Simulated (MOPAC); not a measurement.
**C2H8AlNO2 (SMILES CO[CH](O)[AlH][NH2]): PM6-D3**

What is the energy difference between two shapes of C2H8AlNO2 at PM6-D3? 

The calculation is run with MOPAC 23.2.5.

2 further runs of the same task are left out: 1 that didn't finish, 1 set aside as unsound or not needed.

## Step 1: The system as given

C2H8AlNO2: 14 atoms, total charge 0, spin state singlet. SMILES: `CO[CH](O)[AlH][NH2]`. Geometry: a rough force-field guess. This is one conformer, not always the lowest.

Bond lengths: C1–O2 1.466 Å, O2–C3 1.392 Å, C3–O4 1.431 Å, C3–Al5 1.989 Å, Al5–N6 1.929 Å, C1–H7 1.103 Å, C1–H8 1.105 Å, C1–H9 1.117 Å, C3–H10 1.129 Å, O4–H11 1.076 Å, Al5–H12 1.592 Å, N6–H13 1.059 Å, N6–H14 1.060 Å. Some angles: C1–O2–C3 109.2°, O2–C3–O4 114.1°, O2–C3–Al5 110.4°, O4–C3–Al5 110.1°, C3–Al5–N6 119.2°, O2–C1–H7 104.3°, O2–C1–H8 108.4°, O2–C1–H9 108.3°, O2–C3–H10 113.3°, O4–C3–H10 103.2°.

## Step 2: The polarisability at PM6-D3

The input, mol.mop:

```
pm6-d3 static 1scf aux(precision=9) threads=1
C2H8AlNO2, PM6-D3

C     0.000000  0    0.000000  0    0.000000  0   0   0   0
O     1.466144  1    0.000000  0    0.000000  0   1   0   0
C     1.391878  1  109.171740  1    0.000000  0   2   1   0
O     1.430797  1  114.100530  1  -73.796660  1   3   2   1
Al    1.988500  1  110.356360  1  161.584000  1   3   2   1
N     1.928855  1  119.151560  1   61.502970  1   5   3   2
H     1.102697  1  104.304790  1  176.988340  1   1   2   3
H     1.104632  1  110.128720  1 -116.172120  1   1   7   2
H     1.117398  1  109.028940  1 -128.273930  1   1   7   8
H     1.129172  1  113.313530  1   43.940000  1   3   2   1
H     1.076000  1  102.364860  1 -173.787560  1   4   3  10
H     1.591697  1  119.763240  1 -177.658980  1   5   6   3
H     1.058838  1  109.107270  1    1.144180  1   6   5  12
H     1.060048  1  108.205770  1  117.600560  1   6  13   5
```

The run is started by

```bash
$ mopac mol.mop
```

mol.out:

```text
MOPAC v23.2.5
PM6-D3 CALCULATION RESULTS

 *  PM6-D3     - CORRECT DISPERSION USING D3 METHOD
 *  STATIC     - CALCULATE STATIC FIELD POLARIZABILITIES
 *  1SCF       - DO 1 SCF AND THEN STOP
 *  THREADS=1  - MULTI-THREADING NOT USED
 *  AUX        - OUTPUT AUXILIARY INFORMATION
pm6-d3 static 1scf aux(precision=9) threads=1
 C2H8AlNO2, PM6-D3

  ATOM    CHEMICAL      BOND LENGTH      BOND ANGLE     TWIST ANGLE
 NUMBER    SYMBOL       (ANGSTROMS)      (DEGREES)       (DEGREES)
   (I)                     NA:I           NB:NA:I       NC:NB:NA:I       NA    NB    NC
     1       C          0.00000000       0.0000000       0.0000000        0     0     0
     2       O          1.46614400  *    0.0000000       0.0000000        1     0     0
     3       C          1.39187800  *  109.1717400  *    0.0000000        2     1     0
     4       O          1.43079700  *  114.1005300  *  -73.7966600  *     3     2     1
     5      Al          1.98850000  *  110.3563600  *  161.5840000  *     3     2     1
     6       N          1.92885500  *  119.1515600  *   61.5029700  *     5     3     2
     7       H          1.10269700  *  104.3047900  *  176.9883400  *     1     2     3
     8       H          1.10463200  *  110.1287200  * -116.1721200  *     1     7     2
     9       H          1.11739800  *  109.0289400  * -128.2739300  *     1     7     8
    10       H          1.12917200  *  113.3135300  *   43.9400000  *     3     2     1
    11       H          1.07600000  *  102.3648600  * -173.7875600  *     4     3    10
    12       H          1.59169700  *  119.7632400  * -177.6589800  *     5     6     3
    13       H          1.05883800  *  109.1072700  *    1.1441800  *     6     5    12
    14       H          1.06004800  *  108.2057700  *  117.6005600  *     6    13     5

          CARTESIAN COORDINATES

    NO.       ATOM           X           Y           Z

     1         C          0.0000      0.0000      0.0000
     2         O          1.4661      0.0000      0.0000
     3         C          1.9232      1.3147      0.0000
     4         O          1.7709      1.9862     -1.2542
     5        Al          3.8211      1.3871      0.5890
     6         N          5.1628      0.4690     -0.4490
     7         H         -0.2725     -1.0670     -0.0561
     8         H         -0.3494      0.4318      0.9548
     9         H         -0.3515      0.5150     -0.9272
    10         H          1.3647      1.9820      0.7196
    11         H          2.2079      1.2864     -1.9449
    12         H          4.2526      2.2340      1.8658
    13         H          6.1118      0.6285     -0.0076
    14         H          5.1753      0.8891     -1.4222

           Empirical Formula: C2 H8 N O2 Al  =    14 atoms

      MOLECULAR POINT GROUP   :   C1

      RHF CALCULATION, NO. OF DOUBLY OCCUPIED LEVELS = 18

 -------------------------------------------------------------------------------
 pm6-d3 static 1scf aux(precision=9) threads=1
 C2H8AlNO2, PM6-D3

     1SCF WAS SPECIFIED, SO BFGS WAS NOT USED
     SCF FIELD WAS ACHIEVED

                              PM6-D3 CALCULATION

          FINAL HEAT OF FORMATION =        -56.00091 KCAL/MOL =    -234.30781 KJ/MOL

          COSMO AREA              =        149.02 SQUARE ANGSTROMS
          COSMO VOLUME            =        141.82 CUBIC ANGSTROMS

          IONIZATION POTENTIAL    =          9.637399 EV
          HOMO LUMO ENERGIES (EV) =         -9.637  0.847
          NO. OF FILLED LEVELS    =         18
          MOLECULAR WEIGHT        =        105.0722         POINT GROUP:  C1

          MOLECULAR DIMENSIONS (Angstroms)

            Atom       Atom       Distance
            H    13    H     7     6.60579
            H    12    H    11     3.81432
            O     4    H     7     2.53857

          SCF CALCULATIONS        =          1

          WALL-CLOCK TIME         =      0.023 SECONDS
          COMPUTATION TIME        =      0.021 SECONDS

  ATOM    CHEMICAL      BOND LENGTH      BOND ANGLE     TWIST ANGLE
 NUMBER    SYMBOL       (ANGSTROMS)      (DEGREES)       (DEGREES)
   (I)                     NA:I           NB:NA:I       NC:NB:NA:I       NA    NB    NC
     1       C          0.00000000       0.0000000       0.0000000        0     0     0
     2       O          1.46614400  *    0.0000000       0.0000000        1     0     0
     3       C          1.39187800  *  109.1717400  *    0.0000000        2     1     0
     4       O          1.43079700  *  114.1005300  *  -73.7966600  *     3     2     1
     5      Al          1.98850000  *  110.3563600  *  161.5840000  *     3     2     1
     6       N          1.92885500  *  119.1515600  *   61.5029700  *     5     3     2
     7       H          1.10269700  *  104.3047900  *  176.9883400  *     1     2     3
     8       H          1.10463200  *  110.1287200  * -116.1721200  *     1     7     2
     9       H          1.11739800  *  109.0289400  * -128.2739300  *     1     7     8
    10       H          1.12917200  *  113.3135300  *   43.9400000  *     3     2     1
    11       H          1.07600000  *  102.3648600  * -173.7875600  *     4     3    10
    12       H          1.59169700  *  119.7632400  * -177.6589800  *     5     6     3
    13       H          1.05883800  *  109.1072700  *    1.1441800  *     6     5    12
    14       H          1.06004800  *  108.2057700  *  117.6005600  *     6    13     5

                             CARTESIAN COORDINATES

   1    C        0.000000000     0.000000000     0.000000000
   2    O        1.466144000     0.000000000     0.000000000
   3    C        1.923237865     1.314682306     0.000000000
   4    O        1.770862958     1.986216762    -1.254194330
   5   Al        3.821132582     1.387146878     0.588962462
   6    N        5.162752451     0.468956632    -0.449047369
   7    H       -0.272454400    -1.067032211    -0.056138534
   8    H       -0.349352817     0.431811013     0.954831773
   9    H       -0.351517562     0.515039082    -0.927226207
  10    H        1.364713855     1.981996087     0.719564211
  11    H        2.207858766     1.286367299    -1.944861685
  12    H        4.252561108     2.233957106     1.865787118
  13    H        6.111839164     0.628516767    -0.007557977
  14    H        5.175308048     0.889109956    -1.422194482

           Empirical Formula: C2 H8 N O2 Al  =    14 atoms

      MOLECULAR POINT GROUP   :   C1

                  EIGENVALUES
 -30.15277 -28.62225 -28.53700 -24.67354 -22.57356 -17.92938 -16.28564 -16.03206
 -15.60714 -14.84669 -14.24543 -13.91615 -12.80848 -12.50127 -11.56276 -10.26622
  -9.67673  -9.63740   0.84742   1.86411   2.70714   3.12823   4.04314   4.30685
   4.83595   5.03162   5.42666   5.58143   5.68390   5.94043   6.10207   6.95432
 101.02601 101.06604 101.31653 102.75392 102.84207

              NET ATOMIC CHARGES AND DIPOLE CONTRIBUTIONS

  ATOM NO.   TYPE          CHARGE      No. of ELECS.   s-Pop       p-Pop       d-Pop
    1          C          -0.207330        4.2073     1.11236     3.09497
    2          O          -0.407924        6.4079     1.85699     4.55094
    3          C           0.050844        3.9492     1.14713     2.80203
    4          O          -0.555028        6.5550     1.86336     4.69167
    5         Al           0.614944        2.3851     1.00771     1.33150     0.04585
    6          N          -0.713366        5.7134     1.66419     4.04917
    7          H           0.147039        0.8530     0.85296
    8          H           0.130953        0.8690     0.86905
    9          H           0.147327        0.8527     0.85267
   10          H           0.120098        0.8799     0.87990
   11          H           0.325442        0.6746     0.67456
   12          H          -0.088747        1.0887     1.08875
   13          H           0.215599        0.7844     0.78440
   14          H           0.220149        0.7799     0.77985
 DIPOLE           X         Y         Z       TOTAL
 POINT-CHG.     0.039     1.192     1.595     1.991
 HYBRID         0.222     0.389    -0.780     0.900
 SUM            0.261     1.581     0.814     1.797

          ATOMIC ORBITAL ELECTRON POPULATIONS

     Atom    s        px        py        pz      x^2-y^2     xz        z^2       yz        xy
    1  C   1.11236   0.80977   1.15480   1.13041
    2  O   1.85699   1.27246   1.35298   1.92550
    3  C   1.14713   1.14341   0.81304   0.84557
    4  O   1.86336   1.85129   1.51686   1.32352
    5 Al   1.00771   0.58423   0.25036   0.49691   0.01143   0.01213   0.00750   0.00675   0.00804
    6  N   1.66419   1.25249   1.58987   1.20681
    7  H   0.85296
    8  H   0.86905
    9  H   0.85267
   10  H   0.87990
   11  H   0.67456
   12  H   1.08875
   13  H   0.78440
   14  H   0.77985

    THE F-F METHOD IS PERFORMED USING BOTH AN ENERGY
    AND DIPOLE MOMENT EXPANSION.  THESE RESULTS ARE
    LISTED BELOW AS "H.o.F." AND "Dipole", RESPECTIVELY.

          MOLECULAR WEIGHT =  105.07

          ROTATIONAL CONSTANTS IN CM(-1)

          A =    0.16611403   B =    0.04885264   C =    0.04575906

           PRINCIPAL MOMENTS OF INERTIA IN UNITS OF 10**(-40)*GRAM-CM**2

          A =      168.5153   B =      573.0038   C =      611.7422

 ROTATION MATRIX FOR ORIENTATION OF MOLECULE:

         0.987899   -0.077219   -0.134510
         0.139728    0.819524    0.555748
         0.067320   -0.567818    0.820397

          CARTESIAN COORDINATES

    NO.       ATOM         X         Y         Z

     1         C       -2.6490   -0.6320   -0.0891
     2         O       -1.2006   -0.7452   -0.2863
     3         C       -0.5654    0.2969    0.3828
     4         O       -0.7065    1.5711   -0.2524
     5        Al        1.3593   -0.1247    0.6510
     6         N        2.4865   -0.3914   -0.8913
     7         H       -3.0711   -1.4536   -0.6915
     8         H       -2.8696   -0.7933    0.9812
     9         H       -2.9868    0.3437   -0.5163
    10         H       -0.9755    0.4783    1.4191
    11         H       -0.4191    1.3560   -1.2667
    12         H        1.9898   -0.1891    2.1111
    13         H        3.4761   -0.5846   -0.5681
    14         H        2.4921    0.5045   -1.4579

 ENERGY OF "REORIENTED" SYSTEM WITHOUT FIELD:      -56.00091 Kcal/mol

 APPLIED ELECTRIC FIELD MAGNITUDE:         0.10284 VOLTS PER ANGSTROM
    Step  1 of 36 done (+X)
    Step  2 of 36 done (-X)
    Step  3 of 36 done (+2X)
    Step  4 of 36 done (-2X)
    Step  5 of 36 done (+Y)
    Step  6 of 36 done (-Y)
    Step  7 of 36 done (+2Y)
    Step  8 of 36 done (-2Y)
    Step  9 of 36 done (+Y+X)

                     H.o.F.         Dipole

     X             -0.222032      -0.221996
     Y             -0.325390      -0.325422
     X             -0.568943      -0.568742

 MAGNITUDE:         0.692007       0.691845  (A.U.)
                    1.758905       1.758494  (DEBYE)

 Polarizability Tensor from Heat of Formation:

                     1          2          3
 ------------------------------------------
          1  71.710598
          2  -2.285561  54.649103
          3  -1.161794  -0.062747  62.750164

    ROOT NO.    1           2           3

            54.34275    62.61647    72.15064

         1  -0.13212     0.11642    -0.98437
         2  -0.99090    -0.04121     0.12812
         3  -0.02565     0.99235     0.12080

 Polarizability Tensor from Dipole Moment:

                     1          2          3
 ------------------------------------------
          1  71.670044
          2  -2.298748  54.627870
          3  -1.207657  -0.098917  62.689710

    ROOT NO.    1           2           3

            54.31530    62.54895    72.12338

         1  -0.13336     0.11945    -0.98384
         2  -0.99058    -0.04705     0.12856
         3  -0.03093     0.99172     0.12460

 Average Polarizability from:     H.o.F         Dipole
                               63.036621      62.995875  A.U.
                                9.340767       9.334729  ANG.**3
                            1.868103D-23   1.866895D-23  ESU

 *                    *
 * JOB ENDED NORMALLY *
 *                    *

 TOTAL JOB TIME:             0.21 SECONDS

 == MOPAC DONE ==
```

Wall time 0.22 s (1 thread of Arm Neoverse N1, shared host).

[end of part 1 of 2]
